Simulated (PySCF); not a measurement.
**MP2/cc-pVDZ (max memory mb 1860) run of CH5BN2 (SMILES N#C[BH2-][NH3+])**

What is the vertical singlet–triplet gap of CH5BN2 at MP2/cc-pVDZ (max memory mb 1860)? Input form: a Python script.

The results are computed with PySCF 2.14.0.

## Step 1: The system as given

CH5BN2 has 9 atoms, charge 0, and is taken as a singlet. As SMILES, `N#C[BH2-][NH3+]`. The shape is that of a GFN2-xTB optimisation.

Bond lengths: N1–C2 1.150 Å, C2–B3 1.550 Å, B3–N4 1.653 Å, B3–H5 1.190 Å, B3–H6 1.190 Å, N4–H7 1.015 Å, N4–H8 1.015 Å, N4–H9 1.015 Å. Some angles: N1–C2–B3 178.1°, C2–B3–N4 104.3°, C2–B3–H5 111.9°, C2–B3–H6 111.9°, N4–B3–H5 106.9°, N4–B3–H6 106.9°, B3–N4–H7 108.8°, B3–N4–H8 108.7°, B3–N4–H9 109.5°, H5–B3–H6 114.2°.

## Step 2: A single-point energy at MP2/cc-pVDZ (max memory mb 1860)

File input.xyz:

```xyz
9
CH5BN2
N      2.091020    -1.138890    -1.100720
C      1.358000    -0.360970    -0.676530
B      0.336910     0.649520    -0.093730
N     -0.927070    -0.289700     0.408360
H     -0.087930     1.383130    -0.929170
H      0.760870     1.203100     0.870780
H     -0.589240    -0.946050     1.105580
H     -1.291650    -0.800160    -0.390120
H     -1.650910     0.300020     0.805560
```

File job.py:

```python
# N#C[BH2-][NH3+]
from pyscf import gto, mp

mol = gto.Mole()
mol.atom = 'input.xyz'
mol.verbose = 3
mol.charge = 0
mol.basis = 'cc-pvdz'
mol.max_memory = 1860
mol.build()

mf = mol.RHF()
mf.conv_tol = 1e-10
mf.kernel()
if not mf.converged:
    mf = mf.newton().run(mf.mo_coeff, mf.mo_occ)

pt = mp.MP2(mf, frozen=4).run()
energy = pt.e_tot
print('E(%s) = %.9f' % ('MP2', energy))
```

Command:

```sh
$ OMP_NUM_THREADS=1 python job.py
```

What it wrote:

```text
converged SCF energy = -174.396979462155
E(RMP2) = -174.954722163675  E_corr = -0.557742701519789
E(SCS-RMP2) = -174.948266428939  E_corr = -0.551286966783908
E(MP2) = -174.954722164
```

It took 1.4 s on 1 thread of Arm Neoverse V2, shared host; peak memory 0.18 GiB.

## Step 3: The triplet

File run.py:

```python
from pyscf import gto, scf, mp

mol = gto.M(
    atom=[
    ('N', (2.091020, -1.138890, -1.100720)),
    ('C', (1.358000, -0.360970, -0.676530)),
    ('B', (0.336910, 0.649520, -0.093730)),
    ('N', (-0.927070, -0.289700, 0.408360)),
    ('H', (-0.087930, 1.383130, -0.929170)),
    ('H', (0.760870, 1.203100, 0.870780)),
    ('H', (-0.589240, -0.946050, 1.105580)),
    ('H', (-1.291650, -0.800160, -0.390120)),
    ('H', (-1.650910, 0.300020, 0.805560)),
],
    max_memory=1860,
    spin=2,
    verbose=3,
    basis='cc-pvdz',
    charge=0,
)

myscf = scf.UHF(mol)
myscf.conv_tol = 1e-10
myscf.kernel()
if not myscf.converged:
    myscf = myscf.newton().run(myscf.mo_coeff, myscf.mo_occ)

pt = mp.MP2(myscf, frozen=4).run()
e_final = pt.e_tot
print('E = %.10f Eh' % e_final)
```

Command:

```sh
$ OMP_NUM_THREADS=1 python run.py
```

What it wrote:

```text
WARN: HOMO 0.0504694949959972 >= LUMO -0.338708724227283

WARN: HOMO -0.107544920183444 >= LUMO -0.139077777349963

WARN: HOMO -0.1133634030926 >= LUMO -0.135817321104664

converged SCF energy = -174.16898170582  <S^2> = 2.0157803  2S+1 = 3.0105018
E(UMP2) = -174.666983934433  E_corr = -0.498002228612791
E(SCS-UMP2) = -174.663137172892  E_corr = -0.494155467071812
E = -174.6669839344 Eh
```

Run time: 2.6 s. Hardware: 1 thread of Arm Neoverse V2, shared host; peak memory 0.19 GiB.

## Step 4: What came out

At MP2/cc-pVDZ (max memory mb 1860), 4 core orbitals frozen:

| quantity | value |
| --- | --- |
| singlet: total energy | -174.95472 Eh |
| singlet: dipole moment (Hartree–Fock density) | 7.47 D |
| singlet: HOMO energy (Hartree–Fock orbitals) | -11.16 eV |
| singlet: LUMO energy (Hartree–Fock orbitals) | 3.17 eV |
| singlet: HOMO–LUMO gap (Hartree–Fock orbitals) | 14.33 eV |
| singlet: correlation energy (4 core orbitals frozen) | -557.7 mEh |
| triplet: total energy | -174.66698 Eh |
| triplet: dipole moment (Hartree–Fock density) | 6.15 D |
| triplet: HOMO energy (Hartree–Fock orbitals) (highest over α and β) | -4.80 eV |
| triplet: LUMO energy (Hartree–Fock orbitals) (lowest over α and β) | 0.00 eV |
| triplet: correlation energy (4 core orbitals frozen) | -498.0 mEh |
| triplet: ⟨S²⟩ of the reference determinant | 2.016 |
| vertical energy of the triplet above the singlet | 7.830 eV |

What this shows: At this shape the triplet lies 7.83 eV (181 kcal/mol) above the singlet. Mulliken charges (singlet) of the mean-field density run from -0.22 on N1 to +0.16 on H9; they depend strongly on the basis.
